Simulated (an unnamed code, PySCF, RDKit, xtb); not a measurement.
**CH2AlSeSi: from the formula to a structure**

Task: start from the formula CH2AlSeSi (odd number of electrons), draw up candidate structures, narrow them down in stages, and characterise the one that lies lowest at 298.15 K.

The funnel: GFN2-xTB relaxations, single points with a density functional, relaxations at B3LYP-D3(BJ)/def2-SVP, harmonic vibrations, and a last energy at a higher level. All values are calculated.

6 further runs of the same task are left out: 6 set aside as unsound or not needed.

## Step 1: Candidates

All bonding patterns within simple valence rules are listed by program: one Lewis structure each, at most two rings and one unusual centre or charged pair. O–O, O–halogen and N–halogen bonds and N–N–N chains are not drawn. That gives 92 candidates.

c001 [CH]1[Al]2[Se][Si@H]12; c007 [AlH][Si]#C[SeH]; c017 [SiH]1[C]2=[SeH][Al]12; c048 [C]1=[Si]2[SeH+][Al@H-]12; c065 [AlH2][C]#[Si][Se]; c079 [AlH2][Se]C#[Si]; c082 [Se]=[Si]1[CH2][Al]1; c084 [SiH]1[C@@H]2[Se][Al]12; c085 [AlH2][Si]1=[C][Se]1; c089 [SeH][Al]1[C]=[SiH]1; c106 [Se]=[C]1[Al][SiH2]1; c133 [AlH2][Si]=C=[Se]; c134 C#[Si][AlH][Se]; c139 [CH]1=[Si]2[SeH][Al]12; c146 [AlH][Se]C#[SiH]; c154 [SeH][Si]1=[C][AlH]1; c159 [C]#[Se]1=[SiH][AlH]1; c171 [Se][Si]1=[CH][AlH]1; c208 [CH]1=[Si][Se][AlH]1; c209 [SiH]#[C][AlH][Se]; c218 [C]1=[Si]=[Se+][AlH2-]1; c227 [Si]1=[C]2[SeH+][Al@H-]12; c233 C1=[Se@@]2[AlH][Si]12; c234 [SeH][Si]1=[CH][Al]1; c237 [AlH][C]1=[SiH][Se]1; c244 [SiH]#[C][Al][SeH]; c275 [AlH2][C]#[Se]#[Si]; c297 [AlH]1[C@@H]2[Se][Si]12; c321 [AlH][CH]=[Si]=[Se]; c326 [SeH][Al]1[CH]=[Si]1; c364 [C]1=[Se@@]2[AlH][Si@H]12; c370 [C]1=[Se@]2[AlH][Si@H]12; c373 [C]1=[Se@@]2[SiH2][Al]12; c375 [Al]1[C@H]2[Se][Si@H]12; c387 [AlH]1[C]2[Se][Si@H]12; c394 [AlH][SiH]=C=[Se]; c408 [C]1=[SiH][AlH][Se]1; c411 [SiH2]1[C]2[Se][Al]12; c455 [CH]1=[Se]=[Si][AlH]1; c461 [Al]1[C@@H]2[SeH]=[Si]12; and 52 more.

Candidates are built by distance geometry, with a force field where one applies, in up to four conformers (letters a to d). 16 starts with atoms placed at random are added, to find patterns that the rules miss.

## Step 2: First filter: tight binding

All 200 starts are relaxed the same way. One of them, c227b (enumerated, embedded by distance geometry and UFF), in full:

File start.xyz:

```xyz
6
c227b
C     -2.028408     0.562876    -2.504612
Al    -0.620213    -0.323979    -1.344377
Se    -2.221499    -1.621962    -1.857081
Si    -2.644672     0.262066    -1.144300
H     -1.171250    -1.996355    -2.904755
H     -0.374899     0.028110     0.277299
```

Launch:

```sh
$ xtb start.xyz --gfn 2 --opt --uhf 1
```

The program printed, cut to the lines that bear on the results:

```text
* xtb version 6.7.1
[...]
          :  # basis functions                  36          :
[...]
          :  # electrons                        19          :
[...]
          :  Hamiltonian                  GFN2-xTB          :
[...]
          :  net charge                          0          :
          :  unpaired electrons                  1          :
[...]
   *** convergence criteria satisfied after 22 iterations ***
[...]
   *** GEOMETRY OPTIMIZATION CONVERGED AFTER 25 ITERATIONS ***
[...]
   *** convergence criteria satisfied after 3 iterations ***
[...]
         ::                     SUMMARY                     ::
         :::::::::::::::::::::::::::::::::::::::::::::::::::::
         :: total energy              -8.965223678364 Eh    ::
         :: gradient norm              0.000327847967 Eh/a0 ::
         :: HOMO-LUMO gap              0.889716678767 eV    ::
         ::.................................................::
         :: SCC energy                -9.009972609441 Eh    ::
         :: -> isotropic ES            0.020300469558 Eh    ::
         :: -> anisotropic ES         -0.004959671232 Eh    ::
         :: -> anisotropic XC         -0.011045640833 Eh    ::
         :: -> dispersion             -0.005238161864 Eh    ::
         :: repulsion energy           0.044748931077 Eh    ::
         :: add. restraining           0.000000000000 Eh    ::
         :: total charge               0.000000000000 e     ::
         :::::::::::::::::::::::::::::::::::::::::::::::::::::
[...]
        10        1.0000           -0.2888778              -7.8608 (HOMO)
        11                         -0.2561813              -6.9710 (LUMO)
[...]
          | TOTAL ENERGY               -8.965223678364 Eh   |
          | GRADIENT NORM               0.000327847967 Eh/α |
          | HOMO-LUMO GAP               0.889716678767 eV   |
           -------------------------------------------------
[...]
```

## Step 3: The minima found

194 of the 200 relaxations converged; 128 ended on a minimum already found. 66 distinct structures remain, the lowest 22 here:

```
label             start             SMILES after     spin  energy (kcal/mol)           note
c208a  drawn and random    [CH]1[AlH][Se][Si]1 ‡  doublet                0.0               
c847b             drawn        [CH2][Si][Al][Se]  doublet                3.0  bonds changed
c982a             drawn      [CH2]1[Al][Se][Si]1  doublet                6.3  bonds changed
c466a             drawn     [Se][Al]1[CH]=[SiH]1  doublet               15.2               
c550a             drawn    [CH]1[Al][Se][SiH]1 ‡  doublet               15.8               
c065a  drawn and random       [AlH2][C]#[Si][Se]  doublet               16.3               
c082a             drawn     [Se]=[Si]1[CH2][Al]1  doublet               17.8               
c891b  drawn and random  [AlH2]1[C]2[Si][Se]12 ‡  doublet               19.1  bonds changed
c171a             drawn    [Se][Si]1[CH][AlH]1 ‡  doublet               20.0               
c321a             drawn      [AlH][CH]=[Si]=[Se]  doublet               20.3               
c146b             drawn    [C]1[AlH][Se][SiH]1 ‡  doublet               21.6  bonds changed
c862a             drawn     [AlH2][C]1=[Si][Se]1  doublet               23.2               
c134a             drawn          C#[Si][AlH][Se]  doublet               24.0               
c968b             drawn          C#[Si][AlH][Se]  doublet               24.0  bonds changed
c809a             drawn        C1=[Si][AlH][Se]1  doublet               24.0               
c297a             drawn  [Si]1[CH]2[Se][AlH]12 ‡  doublet               24.4  bonds changed
c756a             drawn    [Se][C]1[AlH2][Si]1 ‡  doublet               25.4  bonds changed
c740b             drawn    [CH2]1[Al][Si][Se]1 ‡  doublet               30.1               
c596a  drawn and random  [AlH]1[CH]2[Si][Se]12 ‡  doublet               32.4               
c753a             drawn      [CH]1[AlH][Si][Se]1  doublet               33.4  bonds changed
c085a  drawn and random    [C]1[Si][AlH2][Se]1 ‡  doublet               34.9  bonds changed
c133b             drawn        [AlH2][Si]=C=[Se]  doublet               38.0
```

‡ marks the bonded skeleton alone, with all bonds drawn single: no Lewis structure was assigned that passes a check against the bond lengths.

GFN2-xTB has no spin polarisation, so it can't rank spin states and is rough for open shells.

## Step 4: Screening with a density functional

A choice of the minima (the low ones first, few conformers of a pattern, up to a cap) and the lowest that fell apart get a single point at r2SCAN-D4/def2-SVP on the tight-binding geometry, and one at HF/STO-3G for comparison. The first, c208a:

File input.yaml:

```yaml
crystal:
  periodic: [false, false, false]
  atoms:
    - symbol: C
      position_ang: [-1.299171, 0.228646, -2.442285]
    - symbol: Al
      position_ang: [-1.166808, -0.901511, -0.852494]
    - symbol: Se
      position_ang: [-3.290878, -1.870926, -0.854324]
    - symbol: Si
      position_ang: [-2.986206, -0.338365, -2.714552]
    - symbol: H
      position_ang: [-0.732724, 0.932199, -3.035653]
    - symbol: H
      position_ang: [-0.137467, -1.250995, 0.242555]
basis:
  gaussian:
    orbitals: def2-SVP
magnetization:
  spin_polarized: true
  initial_magnetization: 1
hamiltonian:
  xc: {name: r2SCAN}
  dispersion: d4
scf:
  lower_state_search: "off"
```

Launch:

```sh
$ dft run input.yaml --threads 2 --pin off --max-ram 4350MiB --events-out events.jsonl --progress --plain --runs-dir runs
```

The program printed, cut to the lines that bear on the results:

```text
Warning: RAYON_NUM_THREADS=2 ignored (pool sized by the plan → 2); use --threads N
Functional definition: r2SCAN
  name "r2SCAN"
[...]
1009 factors; their error is unknown
[...]
mean field -80877.68591977 eV, -2972.2001366872 hartree, gradient 2.6e-6 eV, S^2 0.757846; 0 other end points of the search recorded, 0 dependent functions left out
reference -80877.68593189 eV, -2972.2001371325 hartree; 35, 34 occupied and 57, 58 virtual orbitals, 1009 factors
Total energy: -80877.72853670 eV, -2972.2017028303 hartree
Checks for a lower state left out: stability, starts, cluster_reference, orbital_swaps, neighbouring_geometries, increment
```

Run time: 3.6 s. Hardware: 2 threads of Arm Neoverse V2, shared host.

Relative energies in kcal/mol, each column from its lowest structure that stays in one piece:

| label | SMILES | spin | GFN2-xTB | HF/STO-3G | r2SCAN-D4/def2-SVP |
| --- | --- | --- | --- | --- | --- |
| c982a | [CH2]1[Al][Se][Si]1 | doublet | 6.3 | 0.0 | 0.0 |
| c208a | [CH]1[AlH][Se][Si]1 ‡ | doublet | 0.0 | 21.1 | 13.2 |
| c550a | [CH]1[Al][Se][SiH]1 ‡ | doublet | 15.8 | 36.1 | 15.4 |
| c082a | [Se]=[Si]1[CH2][Al]1 | doublet | 17.8 | 64.2 | 32.3 |
| c847b | [CH2][Si][Al][Se] | doublet | 3.0 | 52.1 | 34.5 |
| c297a | [Si]1[CH]2[Se][AlH]12 ‡ | doublet | 24.4 | 63.6 | 38.0 |
| c171a | [Se][Si]1[CH][AlH]1 ‡ | doublet | 20.0 | 107.8 | 43.2 |
| c809a | C1=[Si][AlH][Se]1 | doublet | 24.0 | 40.9 | 43.8 |
| c466a | [Se][Al]1[CH]=[SiH]1 | doublet | 15.2 | 89.2 | 44.8 |
| c891b | [AlH2]1[C]2[Si][Se]12 ‡ | doublet | 19.1 | 45.1 | 49.4 |
| c146b | [C]1[AlH][Se][SiH]1 ‡ | doublet | 21.6 | 51.1 | 52.6 |
| c862a | [AlH2][C]1=[Si][Se]1 | doublet | 23.2 | 54.3 | 53.4 |
| c321a | [AlH][CH]=[Si]=[Se] | doublet | 20.3 | 141.5 | 62.6 |
| c065a | [AlH2][C]#[Si][Se] | doublet | 16.3 | 86.6 | 66.6 |
| c968b | C#[Si][AlH][Se] | doublet | 24.0 | 88.3 | 78.6 |
| c134a | C#[Si][AlH][Se] | doublet | 24.0 | 88.7 | 79.6 |
| c562b | [CH]1[Al][SiH]1.[Se] ‡ | doublet | 107.2 | 149.1 | 125.3 |

‡ marks the bonded skeleton alone, with all bonds drawn single: no Lewis structure was assigned that passes a check against the bond lengths.

## Step 5: A second chance for lost patterns

Some ordinary bonding patterns rearranged or fell apart under GFN2-xTB. Their starts are relaxed at r2SCAN-D4/def2-SVP instead (label ending in r). The first, c079ar:

File input.yaml:

```yaml
crystal:
  periodic: [false, false, false]
  atoms:
    - {symbol: C, position_ang: [-1.439463, -2.199798, -2.249306]}
    - {symbol: Al, position_ang: [-1.917121, 0.713004, -1.270327]}
    - {symbol: Se, position_ang: [-2.924008, -1.075217, -2.536024]}
    - {symbol: Si, position_ang: [-0.205716, -3.089906, -2.016283]}
    - {symbol: H, position_ang: [-0.987576, 1.790496, -1.980733]}
    - {symbol: H, position_ang: [-2.146812, 0.768418, 0.322663]}
basis:
  gaussian:
    orbitals: def2-SVP
magnetization:
  spin_polarized: true
  initial_magnetization: 1
hamiltonian:
  xc: {name: r2SCAN}
  dispersion: d4
total_charge: 0
relax:
  f_tol: 0.01
```

Launch:

```sh
$ dft run input.yaml --threads 2 --pin off --max-ram 4350MiB --events-out events.jsonl --progress --plain --runs-dir runs
```

The program printed, cut to the lines that bear on the results:

```text
Warning: RAYON_NUM_THREADS=2 ignored (pool sized by the plan → 2); use --threads N
[...]
[... 2 set-up lines as earlier in the session ...]
[...]
1009 factors; their error is unknown
[...]
mean field -80874.60135777 eV, -2972.0867811245 hartree, gradient 4.0e-5 eV, S^2 0.754351; 4 other end points of the search recorded, 0 dependent functions left out
[...]
reference -80874.60137127 eV, -2972.0867816204 hartree; 35, 34 occupied and 57, 58 virtual orbitals, 1009 factors
[...]
Atom 1 at    -1.565358     0.203708    -1.292025 Å, force     0.001166     0.001610     0.001306 eV/Å
Atom 2 at    -3.289242    -1.016252    -2.693121 Å, force     0.000971    -0.000848     0.000108 eV/Å
Atom 3 at    -0.172029    -2.200096    -1.622223 Å, force    -0.002633     0.000504    -0.001130 eV/Å
Atom 4 at    -0.838628     1.322376    -2.142880 Å, force    -0.000310     0.000243    -0.000153 eV/Å
Atom 5 at    -2.035284     0.304747     0.215442 Å, force    -0.000377     0.000236     0.000042 eV/Å
Dipole moment:    -0.041565    -0.138472    -0.080848 e Å
```

Run time: 71 s. Hardware: 2 threads of Arm Neoverse V2, shared host.

Energies at r2SCAN-D4/def2-SVP after that relaxation, from the lowest structure of the screen (which was not relaxed at this level):

```csv
label,SMILES,spin,energy (kcal/mol)
c079ar,[Si]1[C]2[Se][AlH2]12 ‡,doublet,43.8
c084ar,[CH]1[SiH][Al][Se]1 ‡,doublet,35.3
c089ar,[SeH][Al]1[C]=[SiH]1,doublet,67.0
c146ar,[C]1[SiH][AlH][Se]1 ‡,doublet,58.0
```

‡ marks the bonded skeleton alone, with all bonds drawn single: no Lewis structure was assigned that passes a check against the bond lengths.

## Step 6: Relaxing the best candidates

3 candidates are relaxed at B3LYP-D3(BJ)/def2-SVP (chosen among the lowest in one piece). The first, c982a:

File input.yaml:

```yaml
basis:
  gaussian:
    orbitals: def2-SVP
crystal:
  periodic: [false, false, false]
  atoms:
    - symbol: C
      position_ang: [-1.277251, 0.176350, -1.505482]
    - symbol: Al
      position_ang: [-0.424405, -1.653561, -1.795966]
    - symbol: Se
      position_ang: [-2.527735, -2.772322, -1.875383]
    - symbol: Si
      position_ang: [-3.087040, -0.501429, -1.523855]
    - symbol: H
      position_ang: [-1.137300, 0.925455, -2.294865]
    - symbol: H
      position_ang: [-1.066190, 0.698337, -0.563274]
magnetization:
  spin_polarized: true
  initial_magnetization: 1
hamiltonian:
  xc: {name: B3LYP}
  dispersion: d3bj
relax:
  f_tol: 0.003
```

Launch:

```sh
$ dft run input.yaml --threads 2 --pin off --max-ram 4350MiB --events-out events.jsonl --progress --plain --runs-dir runs
```

The program printed, cut to the lines that bear on the results:

```text
Warning: RAYON_NUM_THREADS=2 ignored (pool sized by the plan → 2); use --threads N
[...]
Functional definition: B3LYP
  name "B3LYP"
[...]
944 factors; integrals over basis functions are off by at most 3.2e-4 eV
[...]
mean field -80882.31587976 eV, -2972.3702845785 hartree, gradient 3.0e-5 eV, S^2 0.755167; 2 other end points of the search recorded, 0 dependent functions left out
[...]
Atom 1 at    -0.407927    -1.634440    -1.626959 Å, force    -0.001703     0.000897    -0.000271 eV/Å
Atom 2 at    -2.536501    -2.606950    -2.216148 Å, force     0.001386    -0.000568    -0.000245 eV/Å
Atom 3 at    -3.064953    -0.577768    -1.264835 Å, force    -0.000082     0.001395     0.000823 eV/Å
Atom 4 at    -1.190129     0.618728    -2.403048 Å, force     0.000193    -0.000481     0.001038 eV/Å
Atom 5 at    -1.018560     0.913709    -0.648449 Å, force    -0.000322     0.000466     0.000315 eV/Å
Dipole moment:     0.295003     0.294078     0.036706 e Å
```

Run time: 64 s. Hardware: 2 threads of Arm Neoverse V2, shared host.

Energy change by step (eV): 0.0000, -0.0286, -0.0375, -0.0382, -0.0383, -0.0384, -0.0387, -0.0394, -0.0408, -0.0435, -0.0480, -0.0535, -0.0576, -0.0669, -0.0746, -0.0753, -0.0753, -0.0755, -0.0756.

After the run. Bond lengths: C1–Al2 2.017 Å, Al2–Se3 2.413 Å, C1–Si4 1.916 Å, Se3–Si4 2.303 Å, C1–H5 1.109 Å, C1–H6 1.101 Å. Angles: C1–Al2–Se3 89.7°, Al2–C1–Si4 94.2°, Al2–Se3–Si4 75.3°, C1–Si4–Se3 95.7°, Al2–C1–H5 102.8°, Al2–C1–H6 124.9°, Si4–C1–H5 108.4°, Si4–C1–H6 116.9°, H5–C1–H6 107.9°.

## Step 7: The relaxed candidates

| label | spin | r2SCAN-D4/def2-SVP (kcal/mol) | B3LYP-D3(BJ)/def2-SVP, relaxed (kcal/mol) | time |
| --- | --- | --- | --- | --- |
| c982a | doublet | 0.0 | 0.0 | 64 s |
| c208a | doublet | 13.2 | 15.5 | 32 s |
| c550a | doublet | 15.4 | 17.1 | 25 s |

c982a: Bond lengths: C1–Al2 2.017 Å, Al2–Se3 2.413 Å, C1–Si4 1.916 Å, Se3–Si4 2.303 Å, C1–H5 1.109 Å, C1–H6 1.101 Å. Angles: C1–Al2–Se3 89.7°, Al2–C1–Si4 94.2°, Al2–Se3–Si4 75.3°, C1–Si4–Se3 95.7°, Al2–C1–H5 102.8°, Al2–C1–H6 124.9°, Si4–C1–H5 108.4°, Si4–C1–H6 116.9°, H5–C1–H6 107.9°.

c208a: Bond lengths: C1–Al2 1.909 Å, Al2–Se3 2.385 Å, C1–Si4 1.745 Å, Se3–Si4 2.332 Å, C1–H5 1.091 Å, Al2–H6 1.576 Å. Angles: C1–Al2–Se3 97.8°, Al2–C1–Si4 90.5°, Al2–Se3–Si4 66.8°, C1–Si4–Se3 104.9°, C1–Al2–H6 136.1°, Se3–Al2–H6 126.1°, Al2–C1–H5 138.1°, Si4–C1–H5 131.4°.

c550a: Bond lengths: C1–Al2 1.926 Å, Al2–Se3 2.492 Å, C1–Si4 1.728 Å, Se3–Si4 2.252 Å, C1–H5 1.091 Å, Si4–H6 1.492 Å. Angles: C1–Al2–Se3 93.1°, Al2–C1–Si4 91.9°, Al2–Se3–Si4 67.1°, C1–Si4–Se3 107.9°, Al2–C1–H5 136.8°, Si4–C1–H5 131.3°, C1–Si4–H6 132.4°, Se3–Si4–H6 119.7°.

## Step 8: Are they minima? Harmonic frequencies

The lowest few in one piece go on as finalists. Harmonic vibrations at B3LYP-D3(BJ)/def2-SVP test each finalist and give the zero-point energy and the thermal terms. The first, c982a:

File input.yaml:

```yaml
crystal:
  periodic: [false, false, false]
  atoms:
    - {symbol: C, position_ang: [-1.301852, 0.159552, -1.399385]}
    - {symbol: Al, position_ang: [-0.407927, -1.634440, -1.626959]}
    - {symbol: Se, position_ang: [-2.536501, -2.606950, -2.216148]}
    - {symbol: Si, position_ang: [-3.064953, -0.577768, -1.264835]}
    - {symbol: H, position_ang: [-1.190129, 0.618728, -2.403048]}
    - {symbol: H, position_ang: [-1.018560, 0.913709, -0.648449]}
basis:
  gaussian:
    orbitals: def2-SVP
magnetization:
  spin_polarized: true
  initial_magnetization: 1
hamiltonian:
  xc: {name: B3LYP}
  dispersion: d3bj
scf:
  lower_state_search: off
phonons: {}
```

Launch:

```sh
$ dft run input.yaml --threads 2 --pin off --max-ram 4350MiB --events-out events.jsonl --progress --plain --runs-dir runs
```

The program printed, cut to the lines that bear on the results:

```text
Warning: RAYON_NUM_THREADS=2 ignored (pool sized by the plan → 2); use --threads N
[... 2 set-up lines as earlier in the session ...]
[...]
943 factors; integrals over basis functions are off by at most 3.2e-4 eV
[...]
mean field -80882.39212488 eV, -2972.3730865350 hartree, gradient 3.8e-6 eV, S^2 0.764987; 0 other end points of the search recorded, 0 dependent functions left out
[...]
Atom 4 at    -1.190129     0.618728    -2.403048 Å, force     0.000187    -0.000471     0.001039 eV/Å
Atom 5 at    -1.018560     0.913709    -0.648449 Å, force    -0.000325     0.000458     0.000323 eV/Å
Dipole moment:     0.295006     0.294079     0.036705 e Å
Vibrations: 141.35 273.00 284.13 399.74 503.66 528.40 640.15 680.17 879.13 1345.65 3012.17 3118.36 cm⁻¹, zero-point energy 0.731873 eV
Checks for a lower state left out: stability, starts, cluster_reference, orbital_swaps, neighbouring_geometries, increment
```

Run time: 69 s. Hardware: 2 threads of Arm Neoverse V2, shared host.

## Step 9: Thermal terms of the finalists

At 298.15 K and 1 atm, ideal gas, rigid rotor and harmonic oscillator:

| label | SMILES | spin | point group | lowest mode (cm⁻¹) | zero-point (kcal/mol) | G − E (kcal/mol) |
| --- | --- | --- | --- | --- | --- | --- |
| c982a | [CH2]1[Al][Se][Si]1 | doublet | C1 | 141 | 16.9 | -2.9 |
| c208a | [CH]1[AlH][Se][Si]1 ‡ | doublet | Cs | 134 | 14.7 | -4.7 |
| c550a | [CH]1[Al][Se][SiH]1 ‡ | doublet | Cs | 149 | 15.5 | -3.8 |

Chiral structures get −RT ln 2 for their mirror image.

‡ marks the bonded skeleton alone, with all bonds drawn single: no Lewis structure was assigned that passes a check against the bond lengths.

## Step 10: The final energy

Each finalist gets a single point at CCSD(T)/def2-SVP + MP2/def2-TZVPP - MP2/def2-SVP.

c982a, CCSD(T)/def2-SVP:

File input.yaml:

```yaml
crystal:
  periodic: [false, false, false]
  atoms:
    - symbol: C
      position_ang: [-1.301852, 0.159552, -1.399385]
    - symbol: Al
      position_ang: [-0.407927, -1.634440, -1.626959]
    - symbol: Se
      position_ang: [-2.536501, -2.606950, -2.216148]
    - symbol: Si
      position_ang: [-3.064953, -0.577768, -1.264835]
    - symbol: H
      position_ang: [-1.190129, 0.618728, -2.403048]
    - symbol: H
      position_ang: [-1.018560, 0.913709, -0.648449]
basis:
  gaussian: {orbitals: def2-SVP}
magnetization: {spin_polarized: true, initial_magnetization: 1}
correlation: {method: ccsd_t, frozen_orbitals: {C: 1, H: 0, Si: 5, Al: 5, Se: 9}}
scf: {omitted_lower_state_checks: [cluster_reference]}
```

Launch:

```sh
$ dft run input.yaml --threads 2 --pin off --max-ram 4350MiB --events-out events.jsonl --progress --plain --runs-dir runs
```

The program printed, cut to the lines that bear on the results:

```text
Warning: RAYON_NUM_THREADS=2 ignored (pool sized by the plan → 2); use --threads N
Functional definition: HF
  name "HF"
[...]
884 factors; integrals over basis functions are off by at most 6.0e-4 eV
[...]
mean field -80797.23138406 eV, -2969.2434870339 hartree, gradient 1.7e-6 eV, S^2 0.972766; 2 other end points of the search recorded, 0 dependent functions left out
20 core orbitals not correlated: weight in the atoms' cores, before any rotation towards them, 1.000 or more for the frozen orbitals, at most 0.000 for the correlated occupied ones
reference -80797.23138406 eV, -2969.2434870339 hartree; 15, 14 occupied and 57, 58 virtual orbitals, 884 factors
second order -13.22393723 eV of doubles, -0.00000000 eV of singles
cycle   1  -13.46358872 eV  change   -2.4e-1 eV  update   1.2e-1
[...]
cycle  15  -14.12072148 eV  change   -2.0e-6 eV  update   1.9e-5
perturbative correction -0.58508638 eV, -0.0215015281 hartree
Total energy: -80811.93719193 eV, -2969.7839155050 hartree
Checks for a lower state left out: cluster_reference
```

Run time: 13 s. Hardware: 2 threads of Arm Neoverse V2, shared host; peak memory 0.53 GiB.

[end of part 1 of 2]
